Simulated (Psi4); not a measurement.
# CsBr (SMILES [Br][Cs]): TPSSh/def2-TZVPP (core potential)

What is the energy change on altering one bond length of CsBr at TPSSh/def2-TZVPP (core potential)? 

Program for the calculation: Psi4 1.11.

**1. Starting point**

The species is CsBr (2 atoms), meant as a singlet with charge 0. As SMILES, `[Br][Cs]`. Geometry: the measured bond length.

Bond lengths: Br1–Cs2 3.072 Å.

**2. Energy and forces at TPSSh/def2-TZVPP (core potential)**

The input, brcs.py:

```python
import psi4

psi4.set_memory(1600000000)
psi4.set_num_threads(1)
psi4.core.set_output_file('psi4.out', False)

molecule = psi4.geometry("""
0 1
Br     0.00000000     0.00000000     0.00000000
Cs     0.00000000     0.00000000     5.80571298
units bohr
symmetry c1
""")

psi4.set_options({
    'basis': 'def2-TZVPP',
    'puream': True,
    'e_convergence': 1e-09,
    'd_convergence': 1e-08,
    'scf_type': 'pk',
    'dft_radial_points': 99,
    'dft_spherical_points': 590,
})

e, wfn = psi4.gradient("tpssh", return_wfn=True)
psi4.oeprop(wfn, "DIPOLE", "QUADRUPOLE", "WIBERG_LOWDIN_INDICES")
print('gradient / Eh bohr^-1')
print(e.np.round(6))
print(f'energy = {wfn.energy():.10f} Eh')
```

Run with:

```
python brcs.py
```

psi4.out (excerpt; [...] marks lines left out):

```text
[...]
    !!!  WARNING: ECP capability is in beta. Please check occupations closely.  !!!
[...]
  Running in c1 symmetry.
[...]
  Nuclear repulsion =   54.256901966242225
[...]
  Multiplicity = 1
[...]
  Nalpha       = 22
  Nbeta        = 22
[...]
    Number of basis functions: 84
[...]
   @RKS iter   1: -2593.84097217823637   -1.49482e+00   1.95516e-02 DIIS/ADIIS
[...]
   @RKS iter  11: -2594.31932676902079   -3.63798e-12   2.20607e-09 DIIS
[...]
    Orbital Energies [Eh]
    ---------------------
    Doubly Occupied:
       1A   -482.430021     2A    -62.144944     3A    -55.928925
       4A    -55.928891     5A    -55.928891     6A     -8.491875
       7A     -6.306218     8A     -6.305998     9A     -6.305998
      10A     -2.431113    11A     -2.430992    12A     -2.430992
      13A     -2.430768    14A     -2.430755    15A     -1.039305
      16A     -0.621350    17A     -0.526087    18A     -0.526087
      19A     -0.515111    20A     -0.193056    21A     -0.188391
      22A     -0.188391
[...]
  @RKS Final Energy: -2594.31932676902079
   => Energetics <=
    Nuclear Repulsion Energy =             54.2569019662422249
    One-Electron Energy =               -3727.9537968554977851
    Two-Electron Energy =                1164.6309245927279790
    DFT Exchange-Correlation Energy =     -85.2533564724936639
    Empirical Dispersion Energy =           0.0000000000000000
    VV10 Nonlocal Energy =                  0.0000000000000000
    Total Energy =                      -2594.3193267690212451
[...]
  -Total Gradient:
     Atom            X                  Y                   Z
    ------   -----------------  -----------------  -----------------
       1        0.000000000242     0.000000000024     0.002286959017
       2       -0.000000000241    -0.000000000024    -0.002342204058
[...]
 Multipole Moments:
 ------------------------------------------------------------------------------------
     Multipole            Electronic (a.u.)      Nuclear  (a.u.)        Total (a.u.)
 ------------------------------------------------------------------------------------
 L = 1.  Multiply by 2.5417464519 to convert [e a0] to [Debye]
 Dipole X            :         -0.0000000            0.0000000           -0.0000000
 Dipole Y            :         -0.0000000            0.0000000           -0.0000000
 Dipole Z            :        112.2145942         -108.0274641            4.1871302
 Magnitude           :                                                    4.1871302
 L = 2.  Multiply by 1.3450342976 to convert [e a0^2] to [Debye ang]
 Quadrupole XX       :        -29.3830982            0.0000000          -29.3830982
 Quadrupole XY       :          0.0000000            0.0000000            0.0000000
[...]
```

Standard output:

```text
gradient / Eh bohr^-1
[[ 0.        0.        0.002287]
 [-0.       -0.       -0.002342]]
energy = -2594.3193267690 Eh
```

Run time: 34 s. Hardware: 1 thread of Intel Xeon at 2.50GHz (Skylake/Cascade Lake), shared host; peak memory 0.84 GiB.

**3. The distorted shape**

The input, job.inp:

```
memory 1600 MB

molecule {
  0 1
  Br
  Cs 1 r2

  r2 = 5.5301
  symmetry c1
}

set puream true
set e_convergence 1e-09
set d_convergence 1e-08
set scf_type pk
set dft_radial_points 99
set dft_spherical_points 590

gradient("tpssh/def2-TZVPP")
```

Run with:

```
psi4 job.inp job.out -n 1
```

job.out (excerpt; [...] marks lines left out):

```text
[...]
  Running in c1 symmetry.
[...]
  Nuclear repulsion =   30.142460599455710
[...]
  Multiplicity = 1
[...]
  Nalpha       = 22
  Nbeta        = 22
[...]
    Number of basis functions: 84
[...]
   @RKS iter   1: -2593.74417587485686   -1.52760e+00   1.97769e-02 ADIIS/DIIS
[...]
   @RKS iter  13: -2594.25321179160028   -8.36735e-11   8.40911e-09 DIIS
[...]
    Orbital Energies [Eh]
    ---------------------
    Doubly Occupied:
       1A   -482.367810     2A    -62.082578     3A    -55.867058
       4A    -55.866308     5A    -55.866308     6A     -8.429407
       7A     -6.245123     8A     -6.242849     9A     -6.242849
      10A     -2.369547    11A     -2.368970    12A     -2.368970
      13A     -2.367237    14A     -2.367235    15A     -1.122214
      16A     -0.604948    17A     -0.604948    18A     -0.602339
      19A     -0.548309    20A     -0.126576    21A     -0.121568
      22A     -0.121568
[...]
  @RKS Final Energy: -2594.25321179160028
   => Energetics <=
    Nuclear Repulsion Energy =             30.1424605994557098
    One-Electron Energy =               -3681.2622457541874610
    Two-Electron Energy =                1142.0710032356216743
    DFT Exchange-Correlation Energy =     -85.2044298724901239
    Empirical Dispersion Energy =           0.0000000000000000
    VV10 Nonlocal Energy =                  0.0000000000000000
    Total Energy =                      -2594.2532117916002790
[...]
 Multipole Moments:
 ------------------------------------------------------------------------------------
     Multipole            Electronic (a.u.)      Nuclear  (a.u.)        Total (a.u.)
 ------------------------------------------------------------------------------------
 L = 1.  Multiply by 2.5417464519 to convert [e a0] to [Debye]
 Dipole X            :         -0.0000000            0.0000000           -0.0000000
 Dipole Y            :          0.0000000            0.0000000            0.0000000
 Dipole Z            :        203.3889073         -194.4511301            8.9377773
 Magnitude           :                                                    8.9377773
[...]
  -Total Gradient:
     Atom            X                  Y                   Z
    ------   -----------------  -----------------  -----------------
       1       -0.000000000001    -0.000000000001    -0.010329171705
       2       -0.000000000000     0.000000000000     0.010369703551
[...]
```

Run time: 37 s. Hardware: 1 thread of Intel Xeon at 2.50GHz (Skylake/Cascade Lake), shared host; peak memory 0.79 GiB.

**4. Outcome**

At TPSSh/def2-TZVPP (core potential):

| quantity | value |
| --- | --- |
| first shape: total energy | -2594.31933 Eh |
| first shape: dipole moment | 10.64 D |
| first shape: HOMO energy | -5.13 eV |
| first shape: LUMO energy | -1.33 eV |
| first shape: HOMO–LUMO gap | 3.79 eV |
| first shape: largest force on an atom | 0.120 eV/Å |
| distorted shape: total energy | -2594.25321 Eh |
| distorted shape: dipole moment | 22.72 D |
| distorted shape: HOMO energy | -3.31 eV |
| distorted shape: LUMO energy | -2.66 eV |
| distorted shape: HOMO–LUMO gap | 0.65 eV |
| distorted shape: largest force on an atom | 0.533 eV/Å |
| energy change with the Br1–Cs2 bond stretched from 3.072 to 5.530 Å | 1.799 eV |

With the Br1–Cs2 bond stretched from 3.072 to 5.530 Å the energy rises by 1.80 eV (174 kJ/mol). The first shape isn't relaxed at this level, so the change isn't measured from a minimum.
